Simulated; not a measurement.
# Co2Sn: a trial structure relaxed, part 2 of 3

Aim: relax Co2Sn from this start, beta-cristobalite type (Fd-3m, No. 227), and see where it ends.

DFT r2SCAN, scalar-relativistic, plane waves, PAW. Earlier steps stand in the parts before.

### Step 3. A loose first relaxation

The input, input.yaml:

```yaml
crystal:
  lattice:
    - [0.0, 3.5303944916, 3.5303944916]
    - [3.5303944916, 0.0, 3.5303944916]
    - [3.5303944916, 3.5303944916, 0.0]
  atoms:
    - { symbol: Co, position: [0.625, 0.625, 0.625], spin: 0.45 }
    - { symbol: Co, position: [0.125, 0.625, 0.625], spin: 0.45 }
    - { symbol: Co, position: [0.625, 0.625, 0.125], spin: 0.45 }
    - { symbol: Co, position: [0.625, 0.125, 0.625], spin: 0.45 }
    - { symbol: Sn, position: [0.5, 0.5, 0.5] }
    - { symbol: Sn, position: [0.75, 0.75, 0.75] }
basis:
  ecutwfc: 500
kpoints:
  mp_grid: { grid: [4, 4, 4] }
hamiltonian:
  xc: r2scan
scf:
  occupations: { method: gaussian, width: 0.1 }
  lower_state_search: "off"
output:
  forces: true
  stress: true
  eigenvalues: true
  populations: true
magnetization:
  spin_polarized: true
relax:
  adjacent_minimum: "off"
  f_tol: 0.04
  max_steps: 70
  cell: { stress_tol: 0.4 }
```

Launch:

```
$ dft run input.yaml --threads 1 --pin off --max-ram 3072MiB --backend cpu --events-out ev --progress --plain --runs-dir out
```

Output:

```text
Warning: RAYON_NUM_THREADS=1 ignored (pool sized by the plan → 1); use --threads N
Engine: dft, aarch64-unknown-linux-gnu
Pseudopotentials: kind: paw
Pseudopotential: Co, paw, valence charge 17, recommended cutoff 500 eV (meta_gga), Co.paw
Pseudopotential: Sn, paw, valence charge 14, recommended cutoff 500 eV (meta_gga), Sn.paw
Functional definition: r2SCAN
  parameter k0 = 0.174
  parameter k1 = 0.065
  parameter a1 = 4.9479
  exchange = r2scan_x(k0 = k0, k1 = k1, a1 = a1)
  correlation = r2scan_c
Crystal: 6 atoms, lattice volume = 88.003 Å³
Basis set: ecut = 500 eV, 2229 PW (Γ), exchange–correlation on 160×160×160 points (64 copies of the dense FFT grid, shifted against one another)
Bands: 59, of which v1, the nominal top of the filled ones, is band 48 counted from 1 (47 counted from 0)
Symmetry: 48 space group operations
Space group: Fd-3m (ITA 227), of the structure as read, at distance tolerance 4.4e-5 Å
Magnetic group: BNS 227.128 (UNI 1630), of the structure as read, at distance tolerance 4.4e-5 Å
k-points: 8 of 64
Non-local potential: Co, projectors of the file, l = 0: 3, l = 1: 2, l = 2: 3, l = 3: 1
Non-local potential: Sn, projectors of the file, l = 0: 2, l = 1: 2, l = 2: 2, l = 3: 2
PAW form: soft (Blöchl's): semilocal exchange-correlation on the pseudo side does not see the compensation charge
PAW frozen core: Co, regenerated for the run's functional (the file was generated under x = pbe(κ = 0.804, μ = 0.2195149727645171), c = pbe(β = 0.06672455060314922))
PAW frozen core: Sn, regenerated for the run's functional (the file was generated under x = pbe(κ = 0.804, μ = 0.2195149727645171), c = pbe(β = 0.06672455060314922))
PAW one-centre angular grid: Co, 590 points (default); XC on 160 Gauss nodes
PAW one-centre angular grid: Sn, 590 points (default); XC on 249 of its mesh's 2787 points in the sphere
Initial density: superposition of atomic densities (chi_scale 0.1, normalization cell)
Starting moments: Σ|m| = 1.8 μB on 4 of 6 sites
Initial wavefunctions: pseudopotential atomic-orbital guess
Functional: x = r2scan, c = r2scan; τ floored in thin density (d = 2e-4 eV/Å³)
SCF iter   1: F=-32376.219022 eV  HF=-32487.391091 eV  |F-HF|=1.11e2  |Δ(HF+E_count)|=         —  Δρ=2.93e-1 (↑2.20e-1 ↓2.93e-1)  dr2=1.45e2  dr2_τ=6.30e-1  dr2_m=1.19e0  M=0.000 μB ∫|m|=0.276 μB  β_m=0.30  ethr=3.10e-3  ⟨swp⟩=6.8  Hψ=4328  notcnv=0  defer=23
preconditioner: auto → Resta (q_TF=auto, 2.768 Å⁻¹)  ε∞=3.9  [insulator: Δε(μ)=2.058 eV  Ē_g=18.614 eV  σ=0.100 eV  W_gap=1.00  n_scr=26 (ndim 8)  ℏωp=31.7 eV  f_vac=0.137  D(μ)=0.00/eV (n_scr^D=0)  ε∞_Penn≈3.9]
spin=Collinear: Resta preconditioning applied to the charge; magnetization (m = ρ↑ − ρ↓) channel mixes plain (no charge-response kernel on spin).
SCF iter   2: F=-32465.825091 eV  HF=-32467.892997 eV  |F-HF|=2.07e0  |Δ(HF+E_count)|=    1.95e1  Δρ=3.52e-2 (↑3.52e-2 ↓3.38e-2)  dr2=5.05e0  dr2_τ=3.81e-1  dr2_m=9.04e-2  M=1.503 μB ∫|m|=1.507 μB  β_m=1.00  ethr=3.10e-3  ⟨swp⟩=4.1  Hψ=2790  notcnv=0  defer=90  κ⁻¹=1.0e0(r=1)
preconditioner: auto → Kerker (q_TF=auto, 2.768 Å⁻¹)  [metal: Δε(μ)=0.007 eV  Ē_g=16.912 eV  σ=0.100 eV  W_gap=0.04  n_scr=26 (ndim 8)  ℏωp=31.7 eV  f_vac=0.142  D(μ)=9.66/eV (n_scr^D=136)]
spin=Collinear: Kerker preconditioning applied to the charge; magnetization (m = ρ↑ − ρ↓) channel mixes plain (no charge-response kernel on spin).
SCF iter   3: F=-32465.184224 eV  HF=-32468.007710 eV  |F-HF|=2.82e0  |Δ(HF+E_count)|=   1.15e-1  Δρ=3.88e-2 (↑3.67e-2 ↓3.88e-2)  dr2=6.59e0  dr2_τ=1.26e-2  dr2_m=3.62e-3  M=1.417 μB ∫|m|=1.433 μB  β_m=0.30  ethr=3.10e-3  ⟨swp⟩=3.4  Hψ=1971  notcnv=0  defer=78  κ⁻¹=1.5e-3(r=2)
SCF iter   4: F=-32466.453650 eV  HF=-32466.594385 eV  |F-HF|=1.41e-1  |Δ(HF+E_count)|=    1.41e0  Δρ=4.64e-2 (↑2.79e-2 ↓4.64e-2)  dr2=2.29e0  dr2_τ=1.73e-2  dr2_m=8.28e-2  M=1.787 μB ∫|m|=1.871 μB  β_m=1.00  ethr=3.10e-3  ⟨swp⟩=3.8  Hψ=2001  notcnv=0  defer=76  κ⁻¹=1.6e-4(r=3)
SCF iter   5: F=-32467.128164 eV  HF=-32467.109782 eV  |F-HF|=1.84e-2  |Δ(HF+E_count)|=   5.15e-1  Δρ=7.31e-3 (↑6.74e-3 ↓7.31e-3)  dr2=2.37e-1  dr2_τ=1.06e-2  dr2_m=3.94e-4  M=1.765 μB ∫|m|=1.860 μB  β_m=0.30  ethr=2.39e-3  ⟨swp⟩=3.0  Hψ=1681  notcnv=0  defer=66  κ⁻¹=5.2e-5(r=4)
SCF iter   6: F=-32467.060748 eV  HF=-32467.489584 eV  |F-HF|=4.29e-1  |Δ(HF+E_count)|=   3.80e-1  Δρ=2.04e-2 (↑1.25e-2 ↓2.04e-2)  dr2=7.78e-1  dr2_τ=2.54e-3  dr2_m=1.53e-2  M=1.873 μB ∫|m|=2.032 μB  β_m=1.00  ethr=2.47e-4  ⟨swp⟩=3.2  Hψ=2217  notcnv=0  defer=64  κ⁻¹=1.5e-5(r=5)
SCF iter   7: F=-32467.335989 eV  HF=-32467.381930 eV  |F-HF|=4.59e-2  |Δ(HF+E_count)|=   1.08e-1  Δρ=5.04e-3 (↑3.64e-3 ↓5.04e-3)  dr2=1.24e-1  dr2_τ=1.32e-3  dr2_m=1.01e-3  M=1.841 μB ∫|m|=1.999 μB  β_m=0.30  ethr=2.47e-4  ⟨swp⟩=3.4  Hψ=2186  notcnv=0  defer=60  κ⁻¹=1.4e-6(r=6)
SCF iter   8: F=-32467.320610 eV  HF=-32467.276843 eV  |F-HF|=4.38e-2  |Δ(HF+E_count)|=   1.05e-1  Δρ=1.12e-2 (↑1.12e-2 ↓1.04e-2)  dr2=2.15e-1  dr2_τ=4.67e-3  dr2_m=5.78e-4  M=1.852 μB ∫|m|=2.021 μB  β_m=1.00  ethr=1.29e-4  ⟨swp⟩=2.1  Hψ=1887  notcnv=0  defer=60  κ⁻¹=1.1e-6(r=7)
SCF iter   9: F=-32467.366003 eV  HF=-32467.366694 eV  |F-HF|=6.91e-4  |Δ(HF+E_count)|=   8.99e-2  Δρ=2.24e-3 (↑2.24e-3 ↓2.16e-3)  dr2=1.51e-2  dr2_τ=1.80e-4  dr2_m=1.55e-3  M=1.877 μB ∫|m|=2.071 μB  β_m=1.00  ethr=1.29e-4  ⟨swp⟩=2.0  Hψ=1832  notcnv=0  defer=60  κ⁻¹=1.5e-7(r=8)
SCF iter  10: F=-32467.367808 eV  HF=-32467.365350 eV  |F-HF|=2.46e-3  |Δ(HF+E_count)|=   1.34e-3  Δρ=1.44e-3 (↑1.44e-3 ↓1.18e-3)  dr2=7.49e-3  dr2_τ=5.24e-5  dr2_m=2.38e-4  M=1.883 μB ∫|m|=2.093 μB  β_m=1.00  ethr=1.57e-5  ⟨swp⟩=1.8  Hψ=1116  notcnv=0  defer=60  κ⁻¹=8.1e-7(r=8)
SCF iter  11: F=-32467.366900 eV  HF=-32467.366660 eV  |F-HF|=2.40e-4  |Δ(HF+E_count)|=   1.31e-3  Δρ=2.30e-3 (↑1.28e-3 ↓2.30e-3)  dr2=6.66e-3  dr2_τ=6.37e-5  dr2_m=2.22e-4  M=1.891 μB ∫|m|=2.114 μB  β_m=1.20  ethr=7.80e-6  ⟨swp⟩=2.1  Hψ=1709  notcnv=0  defer=60
Mixer restart at iter 11: flushing history
spin-set hold released at iteration 11 (site moments contracting): the magnetisation degrees of freedom join the quasi-Newton model from the next iteration; the mixer history was flushed
SCF iter  12: F=-32467.369147 eV  HF=-32467.367744 eV  |F-HF|=1.40e-3  |Δ(HF+E_count)|=   1.08e-3  Δρ=9.94e-4 (↑6.35e-4 ↓9.94e-4)  dr2=1.69e-3  dr2_τ=4.76e-5  dr2_m=2.72e-5  M=1.894 μB ∫|m|=2.125 μB  β_m=1.20  ethr=6.94e-6  ⟨swp⟩=1.6  Hψ=1006  notcnv=0  defer=60  κ⁻¹=1.0e0(r=1)
SCF iter  13: F=-32467.369534 eV  HF=-32467.369307 eV  |F-HF|=2.26e-4  |Δ(HF+E_count)|=   1.56e-3  Δρ=6.73e-4 (↑2.43e-4 ↓6.73e-4)  dr2=7.00e-4  dr2_τ=6.93e-7  dr2_m=4.37e-5  M=1.899 μB ∫|m|=2.143 μB  β_m=1.20  ethr=1.76e-6  ⟨swp⟩=2.1  Hψ=1217  notcnv=0  defer=60  κ⁻¹=3.5e-2(r=2)
SCF iter  14: F=-32467.369783 eV  HF=-32467.369670 eV  |F-HF|=1.13e-4  |Δ(HF+E_count)|=   3.63e-4  Δρ=2.82e-4 (↑1.66e-4 ↓2.82e-4)  dr2=2.19e-4  dr2_τ=9.14e-7  dr2_m=9.14e-6  M=1.903 μB ∫|m|=2.153 μB  β_m=1.20  ethr=7.30e-7  ⟨swp⟩=1.8  Hψ=1106  notcnv=0  defer=60  κ⁻¹=1.8e-3(r=3)
SCF iter  15: F=-32467.369931 eV  HF=-32467.369892 eV  |F-HF|=3.92e-5  |Δ(HF+E_count)|=   2.22e-4  Δρ=3.81e-4 (↑3.43e-4 ↓3.81e-4)  dr2=2.15e-4  dr2_τ=8.28e-7  dr2_m=5.17e-7  M=1.910 μB ∫|m|=2.173 μB  β_m=1.20  ethr=2.28e-7  ⟨swp⟩=2.9  Hψ=1896  notcnv=0  defer=60  κ⁻¹=6.0e-4(r=4)
SCF iter  16: F=-32467.369976 eV  HF=-32467.370002 eV  |F-HF|=2.58e-5  |Δ(HF+E_count)|=   1.10e-4  Δρ=1.81e-4 (↑1.49e-4 ↓1.81e-4)  dr2=5.90e-5  dr2_τ=1.47e-7  dr2_m=2.99e-7  M=1.908 μB ∫|m|=2.169 μB  β_m=1.20  ethr=2.24e-7  ⟨swp⟩=2.0  Hψ=1217  notcnv=0  defer=60  κ⁻¹=5.2e-4(r=5)
SCF iter  17: F=-32467.369943 eV  HF=-32467.369894 eV  |F-HF|=4.83e-5  |Δ(HF+E_count)|=   1.08e-4  Δρ=2.16e-4 (↑1.28e-4 ↓2.16e-4)  dr2=5.06e-5  dr2_τ=3.40e-7  dr2_m=1.93e-6  M=1.906 μB ∫|m|=2.162 μB  β_m=1.20  ethr=6.14e-8  ⟨swp⟩=2.7  Hψ=1812  notcnv=0  defer=60  κ⁻¹=8.5e-5(r=6)
SCF iter  18: F=-32467.369959 eV  HF=-32467.369950 eV  |F-HF|=8.57e-6  |Δ(HF+E_count)|=   5.61e-5  Δρ=5.36e-5 (↑5.36e-5 ↓4.14e-5)  dr2=3.94e-6  dr2_τ=1.54e-8  dr2_m=6.63e-8  M=1.909 μB ∫|m|=2.172 μB  β_m=1.20  ethr=5.27e-8  ⟨swp⟩=2.1  Hψ=1680  notcnv=0  defer=60  κ⁻¹=1.6e-5(r=7)
SCF iter  19: F=-32467.369960 eV  HF=-32467.369953 eV  |F-HF|=7.25e-6  |Δ(HF+E_count)|=   2.27e-6  Δρ=3.47e-5 (↑3.47e-5 ↓1.90e-5)  dr2=6.74e-7  dr2_τ=6.17e-9  dr2_m=4.05e-7  M=1.909 μB ∫|m|=2.172 μB  β_m=1.20  ethr=4.11e-9  ⟨swp⟩=2.0  Hψ=1203  notcnv=0  defer=60  κ⁻¹=1.5e-5(r=8)
SCF iter  20: F=-32467.369961 eV  HF=-32467.369961 eV  |F-HF|=2.15e-7  |Δ(HF+E_count)|=   8.60e-6  Δρ=1.34e-5 (↑1.30e-5 ↓1.34e-5)  dr2=1.71e-7  dr2_τ=3.75e-9  dr2_m=8.28e-8  M=1.908 μB ∫|m|=2.169 μB  β_m=1.20  ethr=7.02e-10  ⟨swp⟩=3.0  Hψ=1860  notcnv=0  defer=60  κ⁻¹=1.5e-5(r=8)
SCF iter  21: F=-32467.369961 eV  HF=-32467.369961 eV  |F-HF|=6.80e-7  |Δ(HF+E_count)|=   4.27e-7  Δρ=1.17e-5 (↑6.11e-6 ↓1.17e-5)  dr2=8.97e-8  dr2_τ=1.29e-9  dr2_m=2.85e-8  M=1.908 μB ∫|m|=2.168 μB  β_m=1.20  ethr=1.04e-10  ⟨swp⟩=16.8  Hψ=5795  notcnv=0  κ⁻¹=7.9e-6(r=8)
SCF iter  22: F=-32467.369962 eV  HF=-32467.369961 eV  |F-HF|=4.52e-7  |Δ(HF+E_count)|=   3.16e-7  Δρ=4.67e-6 (↑4.59e-6 ↓4.67e-6)  dr2=4.23e-9  dr2_τ=2.66e-10  dr2_m=1.48e-8  M=1.908 μB ∫|m|=2.168 μB  β_m=1.20  ethr=9.35e-11  ⟨swp⟩=5.9  Hψ=3680  notcnv=0  κ⁻¹=4.7e-6(r=8)
SCF iter  23: F=-32467.369962 eV  HF=-32467.369961 eV  |F-HF|=2.40e-7  |Δ(HF+E_count)|=   2.54e-7  Δρ=3.11e-6 (↑3.11e-6 ↓2.85e-6)  dr2=1.73e-9  dr2_τ=4.00e-11  dr2_m=6.58e-9  M=1.908 μB ∫|m|=2.168 μB  β_m=1.20  ethr=4.41e-12  ⟨swp⟩=5.4  Hψ=3185  notcnv=0  κ⁻¹=2.7e-6(r=8)
SCF iter  24: F=-32467.369962 eV  HF=-32467.369961 eV  |F-HF|=1.19e-7  |Δ(HF+E_count)|=   1.41e-7  Δρ=4.73e-6 (↑8.14e-7 ↓4.73e-6)  dr2=1.17e-8  dr2_τ=7.47e-11  dr2_m=4.23e-9  M=1.908 μB ∫|m|=2.168 μB  β_m=1.20  ethr=1.80e-12  ⟨swp⟩=4.1  Hψ=2850  notcnv=0  κ⁻¹=2.2e-6(r=8)
SCF iter  25: F=-32467.369962 eV  HF=-32467.369962 eV  |F-HF|=1.55e-9  |Δ(HF+E_count)|=   1.43e-7  Δρ=1.40e-6 (↑7.18e-7 ↓1.40e-6)  dr2=1.80e-9  dr2_τ=7.62e-12  dr2_m=1.80e-10  M=1.908 μB ∫|m|=2.168 μB  ethr=1.80e-12  ⟨swp⟩=5.2  Hψ=3065  notcnv=0
SCF 1 converged in 25 iterations: F = -32467.369962 eV  dr2 = 1.80e-9
relax step   1: F+E_penalty+E_count = -32467.36996160 eV  Δ(F+E_penalty+E_count) = +0.000e0 eV  max|allowed force component| = 1.542e-17 eV/Å  Δτ_max = 0.0000 Å  P = +513.276 GPa  Ω = 88.003 Å³  (25 SCF iters, dr2 threshold 1.00e-7 eV, accepted)
[... from here on, the SCF cycles and remarks between the steps are left out, and one step in 2 is shown ...]
relax step   2: F+E_penalty+E_count = -32502.12459494 eV  Δ(F+E_penalty+E_count) = -3.475e1 eV  max|allowed force component| = 2.660e-17 eV/Å  Δτ_max = 0.0000 Å  P = +333.361 GPa  Ω = 101.512 Å³  energy of the carried Pulay correction = -1.995e-1 eV  (13 SCF iters, dr2 threshold 6.00e-7 eV, accepted)
relax step   4: F+E_penalty+E_count = -32545.10082539 eV  Δ(F+E_penalty+E_count) = -1.802e1 eV  max|allowed force component| = 4.934e-17 eV/Å  Δτ_max = 0.0000 Å  P = +145.789 GPa  Ω = 132.537 Å³  energy of the carried Pulay correction = -5.665e-1 eV  (14 SCF iters, dr2 threshold 6.00e-7 eV, accepted)
relax step   6: F+E_penalty+E_count = -32567.39919360 eV  Δ(F+E_penalty+E_count) = -9.074e0 eV  max|allowed force component| = 8.018e-17 eV/Å  Δτ_max = 0.0000 Å  P = +57.796 GPa  Ω = 170.339 Å³  energy of the carried Pulay correction = -8.980e-1 eV  (16 SCF iters, dr2 threshold 6.00e-7 eV, accepted)
relax step   8: F+E_penalty+E_count = -32574.81011913 eV  Δ(F+E_penalty+E_count) = -1.773e0 eV  max|allowed force component| = 1.264e-16 eV/Å  Δτ_max = 0.0000 Å  P = -1.599 GPa  Ω = 214.507 Å³  energy of the carried Pulay correction = -1.186e0 eV  (12 SCF iters, dr2 threshold 6.00e-7 eV, accepted)
relax step  10: F+E_penalty+E_count = -32580.41397824 eV  Δ(F+E_penalty+E_count) = -5.590e0 eV  max|allowed force component| = 1.280e-16 eV/Å  Δτ_max = 0.0000 Å  P = +30.695 GPa  Ω = 213.168 Å³  stress off target by 3.07e1 GPa  SCF on the basis re-selected at this cell (its energy is not comparable with the rows above)  (18 SCF iters)
relax step  12: F+E_penalty+E_count = -32586.84342384 eV  Δ(F+E_penalty+E_count) = -2.699e0 eV  max|allowed force component| = 5.782e-17 eV/Å  Δτ_max = 0.0000 Å  P = +13.530 GPa  Ω = 262.554 Å³  energy of the carried Pulay correction = -2.575e-2 eV  (11 SCF iters, dr2 threshold 6.00e-7 eV, accepted)
relax step  14: F+E_penalty+E_count = -32589.84099406 eV  Δ(F+E_penalty+E_count) = -1.160e0 eV  max|allowed force component| = 4.163e-17 eV/Å  Δτ_max = 0.0000 Å  P = +4.675 GPa  Ω = 319.595 Å³  energy of the carried Pulay correction = -6.168e-2 eV  (11 SCF iters, dr2 threshold 6.00e-7 eV, accepted)
relax step  16: F+E_penalty+E_count = -32590.55131134 eV  Δ(F+E_penalty+E_count) = -1.028e-1 eV  max|allowed force component| = 1.340e-17 eV/Å  Δτ_max = 0.0000 Å  P = -0.426 GPa  Ω = 378.166 Å³  energy of the carried Pulay correction = -8.928e-2 eV  (10 SCF iters, dr2 threshold 6.00e-7 eV, accepted)
relax step  18: F+E_penalty+E_count = -32590.79445062 eV  Δ(F+E_penalty+E_count) = -2.338e-1 eV  max|allowed force component| = 8.674e-18 eV/Å  Δτ_max = 0.0000 Å  P = +1.129 GPa  Ω = 372.621 Å³  stress off target by 1.13e0 GPa  SCF on the basis re-selected at this cell (its energy is not comparable with the rows above)  (18 SCF iters)
relax step  20: F+E_penalty+E_count = -32590.88325852 eV  Δ(F+E_penalty+E_count) = -2.206e-2 eV  max|allowed force component| = 6.746e-18 eV/Å  Δτ_max = 0.0000 Å  P = +0.059 GPa  Ω = 399.625 Å³  energy of the carried Pulay correction = -5.776e-3 eV  (9 SCF iters, dr2 threshold 6.00e-7 eV, accepted)
relax step  21: F+E_penalty+E_count = -32590.88986231 eV  Δ(F+E_penalty+E_count) = -6.604e-3 eV  max|allowed force component| = 6.505e-18 eV/Å  Δτ_max = 0.0000 Å  P = +0.067 GPa  Ω = 399.625 Å³  stress off target by 6.72e-2 GPa  SCF on the basis re-selected at this cell (its energy is not comparable with the rows above)  (10 SCF iters)
[... 1 line left out ...]
SCF converged after 10 iterations
Stability not checked: this state was not tested for a lower state beside it, because the mixer in use, unlike msr1, does not test its closes by its own steps (another_mixer; see scf.mixing.algorithm and scf.lower_state_search)
Magnetization: 7.9668 μB (51.9834 up, 44.0166 down)
Absolute magnetization: 9.5851 μB (∫|ρ↑−ρ↓|, with the PAW one-centre terms)
Spin contamination: 0.5931 ħ² per cell (⟨S²⟩ above its minimum at these occupations)
Per-site moments (μB) at R_I (Å): [(2.0871864103704802, 1.044236212585796), (2.0871864103704745, 1.0442362125857958), (2.0871864103704767, 1.044236212585795), (2.0871864103704754, 1.0442362125857951), (-0.10238090738433431, 1.0442362125857958), (-0.10238090738433389, 1.044236212585795)]
Free energy (F): -32590.889862 eV
Harris-Foulkes:  -32590.889862 eV  (|F-HF|=5.96e-9)
Internal energy: -32590.833503 eV  (E = F + TS)
E sigma→0 (E₀):  -32590.861682 eV
Entropy (-TS):   -0.056360 eV (-9.393 meV/atom)
Fermi energy:    -0.262612 eV
--- Per-component energies (eV) ---
  E_band       = -2760.915509
  E_kinetic    = 2168.128103
  E_local      = -29048.962502  (includes V_loc(G=0)·N_el)
  E_nonlocal   = 1817.181914
  E_hartree    = 13077.174643
  E_xc         = -1355.843429
  E_vxc        = -1097.175190  (∫ρ·V_xc dr)
  E_paw        = -14456.023696  (= ΣΔE_a)
  E_vpaw       = -2827.488579  (= ΣTr[D̂ρ^β])
  E_aug_tail   = 0.000144  (compensation charges beyond the density's cutoff)
  E_vtau       = 73.053343  (kinetic-family band-sum trace: ∫τ·v_τ [+ j·A + Jᵃ·Aᵃ] dr)
  E_ewald      = -4792.778495
  E_core_change = 0.289815  (= ΣΔE_core)
  E_smearing   = -0.056360  (= −TS)
  E_closure    = 0.000000  (closes the sum)
  Σ components = -32590.889862   (vs F -32590.889862, Δ=0.00e0)
--- Forces (eV/Å), atoms counted from 1 ---
  atom   1  Co     0.00000000     0.00000000     0.00000000
  atom   2  Co     0.00000000    -0.00000000     0.00000000
  atom   3  Co     0.00000000     0.00000000     0.00000000
  atom   4  Co     0.00000000    -0.00000000     0.00000000
  atom   5  Sn     0.00000000    -0.00000000     0.00000000
  atom   6  Sn    -0.00000000     0.00000000    -0.00000000
  max |Σ_I F_I| component: 1.45e-18 eV/Å
--- Stress (GPa, compression-positive) ---
        0.067212       0.000000       0.000000
        0.000000       0.067212       0.000000
        0.000000       0.000000       0.067212
  P = ⅓ Tr σ = 0.0672 GPa (0.672 kbar)
--- Band table (eV; the first three rows and the last of 16) ---
[... 4 lines left out ...]
--- Relaxed structure (18 steps of the walk, 18 accepted, 3 SCFs on fresh bases) ---
  F+E_penalty+E_count = -32590.88986231 eV   max|allowed force component| = 6.505e-18 eV/Å   (the final SCF, on the basis selected at the relaxed cell)
  cell:  # Å, volume = 399.6248 Å³
    - [-2.6304849866447083e-33, 5.846206627238443, 5.846206627238444]
    - [5.846206627238444, -1.2642900109998577e-33, 5.846206627238444]
    - [5.846206627238444, 5.846206627238443, -5.273710054046936e-33]
  atoms:
    - { symbol: Co, position: [0.625, 0.625, 0.625] }
    - { symbol: Co, position: [0.125, 0.625, 0.625] }
    - { symbol: Co, position: [0.625, 0.625, 0.125] }
    - { symbol: Co, position: [0.625, 0.125, 0.625] }
    - { symbol: Sn, position: [0.5, 0.5, 0.5] }
    - { symbol: Sn, position: [0.7500000000000001, 0.7500000000000003, 0.7500000000000002] }
--- Löwdin populations: 6 sites ---
  site symbol       q [e]    m [muB]
     0     Co     16.5074     2.2419
     1     Co     16.5074     2.2419
     2     Co     16.5074     2.2419
     3     Co     16.5074     2.2419
     4     Sn     14.8370    -0.4793
     5     Sn     14.8370    -0.4793
  spilling = 0.003087 (of n_electrons = 96.000000)
```

It took 16 min on 1 thread of Arm Neoverse V2, shared host; peak memory 2 GiB.

Relaxation path:

| step | energy from step 1 (eV/cell) | largest force component (eV/Å) | pressure (GPa) | volume (Å³) |
| --- | --- | --- | --- | --- |
| 1 | 0.0000 | 0.0000 | 513.28 | 88.00 |
| 2 | -34.7546 | 0.0000 | 333.36 | 101.51 |
| 3 | -59.7141 | 0.0000 | 220.18 | 116.34 |
| 4 | -77.7309 | 0.0000 | 145.79 | 132.54 |
| 5 | -90.9548 | 0.0000 | 94.82 | 150.65 |
| 6 | -100.0292 | 0.0000 | 57.80 | 170.34 |
| 7 | -105.6673 | 0.0000 | 28.72 | 191.68 |
| 8 | -107.4402 | 0.0000 | -1.60 | 214.51 |
| 9 | -107.4539 | 0.0000 | 0.13 | 213.17 |
| 10 | -113.0440 | 0.0000 | 30.69 | 213.17 |
| 11 | -116.7745 | 0.0000 | 20.69 | 236.77 |
| 12 | -119.4735 | 0.0000 | 13.53 | 262.55 |
| 13 | -121.3112 | 0.0000 | 8.37 | 290.14 |
| 14 | -122.4710 | 0.0000 | 4.67 | 319.60 |
| 15 | -123.0786 | 0.0000 | 1.79 | 350.98 |
| 16 | -123.1813 | 0.0000 | -0.43 | 378.17 |
| 17 | -123.1906 | 0.0000 | 0.02 | 372.62 |
| 18 | -123.4245 | 0.0000 | 1.13 | 372.62 |
| 19 | -123.4912 | 0.0000 | 0.55 | 386.07 |
| 20 | -123.5133 | 0.0000 | 0.06 | 399.62 |
| 21 | -123.5199 | 0.0000 | 0.07 | 399.62 |

Step 1 is the start. Steps 10, 18, 21 each repeat the geometry before them on a plane-wave basis chosen anew, so the energy can jump there without any move.

Lengths and angles in the start's conventional setting:

|  | before | after | change |
| --- | --- | --- | --- |
| a (Å) | 7.061 | 11.692 | +65.6 % |
| b (Å) | 7.061 | 11.692 | +65.6 % |
| c (Å) | 7.061 | 11.692 | +65.6 % |
| volume (Å³/atom) | 14.67 | 66.60 | +354.1 % |
| shortest distance (Å) | 1.529 | 2.531 | +65.6 % |
| space group (0.01 Å) | Fd-3m | Fd-3m | same |

The run keeps the 48 symmetry operations of the start, so it could not have lowered the symmetry.

By site:

```
atom  moment in the atom's sphere (μB)  Löwdin electrons
 Co1                              2.09             16.51
 Co2                              2.09             16.51
 Co3                              2.09             16.51
 Co4                              2.09             16.51
 Sn5                             -0.10             14.84
 Sn6                             -0.10             14.84
```

The Löwdin counts miss 0.30 of the 96 electrons, which the atomic orbitals do not span, so they are no charges.

(Part 2 of 3 ends here.)
